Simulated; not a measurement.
# HCl on a Be(001) slab cut from the P6_3/mmc phase: a line through a two-coordinate scan

Computed with an electronic-structure code (DFT PBE, scalar-relativistic, plane waves, PAW, unless a step's input says otherwise).

### 1 The starting structure

The structure is monoclinic, space group Cm (No. 8). The conventional cell has a = 7.838 Å, b = 4.525 Å, c = 23.476 Å, α = 90.00°, β = 90.00°, γ = 90.00°. Be (site symmetry m) has 9 Be at 2.21 to 2.26 Å as nearest neighbours. Around Be (site symmetry 1) lie 9 Be at 2.21 to 2.26 Å. Be (site symmetry m) is surrounded by 12 Be at 2.21 to 2.26 Å. Around Be (site symmetry 1) lie 12 Be at 2.21 to 2.26 Å. Around Be (site symmetry m) lie 12 Be at 2.25 to 2.28 Å. Be (site symmetry 1) is surrounded by 12 Be at 2.25 to 2.28 Å.

Structure file:

```
CELL_PARAMETERS angstrom
4.52544 0.00000 0.00000
-2.26272 3.91914 0.00000
0.00000 0.00000 23.47620
ATOMIC_POSITIONS crystal
Be 0.33333 0.16667 0.17039
Be 0.33333 0.66667 0.17039
Be 0.83333 0.16667 0.17039
Be 0.83333 0.66667 0.17039
Be 0.16667 0.33333 0.24635
Be 0.16667 0.83333 0.24635
Be 0.66667 0.33333 0.24635
Be 0.66667 0.83333 0.24635
Be 0.33333 0.16667 0.32419
Be 0.33333 0.66667 0.32419
Be 0.83333 0.16667 0.32419
Be 0.83333 0.66667 0.32419
Be 0.16667 0.33333 0.40365
Be 0.16667 0.83333 0.40365
Be 0.66667 0.33333 0.40365
Be 0.66667 0.83333 0.40365
Cl 0.09076 0.40924 0.51440
H 0.24258 0.25742 0.51440
```

This is the start of the line's first point, built on a substrate relaxed beforehand with the same method.

### 2 Plan of the line

Atoms count from 1 in the order of the input.

HCl lies flat over one site of a rigid substrate while its bond length and height are varied.

- distance Cl17-H18: 8 values from 1.190 to 2.747 Å
- height of the HCl axis above the plane of Be13: 8 values from 0.80 to 3.60 Å

Nothing else is relaxed. Points are written as (first, second).

### 3 Point (1.190 Å, 2.60 Å)

A dipole layer in the vacuum cancels the field that periodic copies would set up if the slab's two faces differ.

File input.yaml:

```yaml
crystal:
  lattice:
    - [4.5254381371, 0.0, 0.0]
    - [-2.2627190685, 3.91914439, 0.0]
    - [0.0, 0.0, 23.4761958197]
  atoms:
    - { symbol: Be, position: [0.3333333333, 0.1666666667, 0.1703853568] }
    - { symbol: Be, position: [0.3333333333, 0.6666666667, 0.1703853568] }
    - { symbol: Be, position: [0.8333333333, 0.1666666667, 0.1703853568] }
    - { symbol: Be, position: [0.8333333333, 0.6666666667, 0.1703853568] }
    - { symbol: Be, position: [0.1666666667, 0.3333333333, 0.2463518712] }
    - { symbol: Be, position: [0.1666666667, 0.8333333333, 0.2463518712] }
    - { symbol: Be, position: [0.6666666667, 0.3333333333, 0.2463518712] }
    - { symbol: Be, position: [0.6666666667, 0.8333333333, 0.2463518712] }
    - { symbol: Be, position: [0.3333333333, 0.1666666667, 0.3241945596] }
    - { symbol: Be, position: [0.3333333333, 0.6666666667, 0.3241945596] }
    - { symbol: Be, position: [0.8333333333, 0.1666666667, 0.3241945596] }
    - { symbol: Be, position: [0.8333333333, 0.6666666667, 0.3241945596] }
    - { symbol: Be, position: [0.1666666667, 0.3333333333, 0.4036512514] }
    - { symbol: Be, position: [0.1666666667, 0.8333333333, 0.4036512514] }
    - { symbol: Be, position: [0.6666666667, 0.3333333333, 0.4036512514] }
    - { symbol: Be, position: [0.6666666667, 0.8333333333, 0.4036512514] }
    - { symbol: Cl, position: [0.0907572409, 0.4092427591, 0.5144017332] }
    - { symbol: H, position: [0.2425760924, 0.2574239076, 0.5144017332] }
basis:
  ecutwfc: 420
kpoints:
  mp_grid: { grid: [6, 6, 1] }
hamiltonian:
  xc: pbe
scf:
  occupations: { method: gaussian, width: 0.1 }
output:
  forces: true
  eigenvalues: true
efield:
  axis: 3
  dipole_correction: true
  ramp_width: 0.04
```

Started as:

```sh
$ dft run input.yaml --threads 1 --pin off --max-ram 3072MiB --backend cpu --events-out ev --progress --plain --runs-dir out
```

What time and memory should one allow on 1 thread of Intel Xeon at 2.50GHz (Skylake/Cascade Lake), shared host?

About 38 s, with a peak of 0.57 GiB.
